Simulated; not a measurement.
# CH3BO2: vertical energies of changing the electron count from a Python script

What does it cost to change the electron count of CH3BO2? A script is to give vertical energies of changing the electron count; the system is CH3BO2. SMILES: O=CBO.

Program: the Python package of the program. Level of theory: PBE0+D4/def2-SVPD. These are calculated values, not measurements.

## (1) The structure

Bond lengths: O1–C2 1.257 Å, C2–B3 1.556 Å, B3–O4 1.472 Å, C2–H5 1.101 Å, B3–H6 1.202 Å, O4–H7 1.031 Å. Angles: O1–C2–B3 121.0°, O1–C2–H5 119.5°, B3–C2–H5 119.4°, C2–B3–O4 121.8°, C2–B3–H6 120.3°, O4–B3–H6 117.4°, B3–O4–H7 99.3°.

The script holds or builds the structure itself.

## (2) Script

Input file ch3bo2.py:

```python
"""Vertical ionisation energy and electron affinity of CH3BO2."""

import dft as az


def single_point(molecule, charge=0, unpaired=0):
    calc = molecule.calculation().basis(gaussian="def2-SVPD").functional("PBE0", dispersion="d4")
    if charge:
        calc = calc.charge(charge)
    if unpaired:
        calc = calc.spin("collinear", total=unpaired)
    report = calc.run().report
    if report["published_state_doubts"]:
        print("  doubts:", report["published_state_doubts"])
    return report["free_energy_ev"]

GEOMETRY = """
O    -0.12600   -2.01690    0.71960
C    -0.09250   -1.07470   -0.11150
B     0.21110    0.38290    0.34180
O     0.42720    1.46810   -0.62920
H    -0.24220   -1.28880   -1.18090
H     0.41850    0.62720    1.50040
H    -0.53480    1.83420   -0.68590
"""

mol = az.Crystal.molecule()
for line in GEOMETRY.strip().splitlines():
    symbol, *xyz = line.split()
    mol = mol.atom(symbol, [float(v) for v in xyz])

# total-energy differences at one geometry
parent = single_point(mol, 0, 0)
cation = single_point(mol, 1, 1)
print(f"E(N)   = {parent:.5f} eV")
print(f"E(N-1) = {cation:.5f} eV  (1 unpaired)")
print(f"vertical ionisation energy {cation - parent:.3f} eV")
anion = single_point(mol, -1, 1)
print(f"E(N+1) = {anion:.5f} eV  (1 unpaired)")
print(f"vertical electron affinity {parent - anion:.3f} eV" + ("" if anion < parent else " (unbound in this basis)"))
print(f"fundamental gap IP - EA = {cation + anion - 2 * parent:.3f} eV")
```

## (3) The calls as engine input

The package turns the script's settings into the engine's input (first run):

```yaml
crystal:
  periodic: [false, false, false]
  atoms:
    - { symbol: O, position_ang: [-0.126, -2.0169, 0.7196] }
    - { symbol: C, position_ang: [-0.0925, -1.0747, -0.1115] }
    - { symbol: B, position_ang: [0.2111, 0.3829, 0.3418] }
    - { symbol: O, position_ang: [0.4272, 1.4681, -0.6292] }
    - { symbol: H, position_ang: [-0.2422, -1.2888, -1.1809] }
    - { symbol: H, position_ang: [0.4185, 0.6272, 1.5004] }
    - { symbol: H, position_ang: [-0.5348, 1.8342, -0.6859] }
basis:
  gaussian:
    orbitals: def2-SVPD
hamiltonian:
  xc: pbe0
  dispersion: d4
```

## (4) Running it

Started as:

```
$ python ch3bo2.py
```

Standard output:

```text
E(N)   = -5844.84723 eV
E(N-1) = -5834.69221 eV  (1 unpaired)
vertical ionisation energy 10.155 eV
E(N+1) = -5846.16688 eV  (1 unpaired)
vertical electron affinity 1.320 eV
fundamental gap IP - EA = 8.835 eV
```

Run time: 10 s. Hardware: 1 thread of Arm Neoverse V2, shared host; peak memory 0.28 GiB.

## (5) What changed from run to run

The engine's inputs for the other runs:

Run 2, against run 1:

```diff
@@ -16,0 +17,4 @@
+magnetization:
+  spin_polarized: true
+  initial_magnetization: 1.0
+total_charge: 1.0
```

Run 3, against run 1:

```diff
@@ -16,0 +17,4 @@
+magnetization:
+  spin_polarized: true
+  initial_magnetization: 1.0
+total_charge: -1.0
```

## (6) The runs side by side

The 3 runs, in the order started:

| run | system | unpaired or total moment | energy (eV) | <S²> | SCF cycles | CPU time (s) |
| --- | --- | --- | --- | --- | --- | --- |
| 1 | CH3BO2 | not set | -5844.8472 | 0.00 | 16 | 2.1 |
| 2 | CH3BO2, charge +1 | 1 | -5834.6922 | 0.76 | 21 | 4 |
| 3 | CH3BO2, charge -1 | 1 | -5846.1669 | 0.76 | 19 | 3.9 |

Totals carry meaning only in balanced differences at one level of theory.

## (7) What came out

```
                  quantity      value
vertical ionisation energy  10.155 eV
vertical electron affinity   1.320 eV
             runs compared          3
```

The ionisation energy is a difference of two total energies at the neutral geometry. The anion lies below the neutral molecule at this geometry. At this unrelaxed geometry removing an electron costs 10.16 eV and adding one releases 1.32 eV. The geometry is a force-field or estimated start, not a minimum of this method, and the basis set is short of its limit. All parts are taken at fixed geometry, without zero-point energy. At an unrelaxed start these energies can be a whole eV from those at the minimum, and a small affinity can change sign.
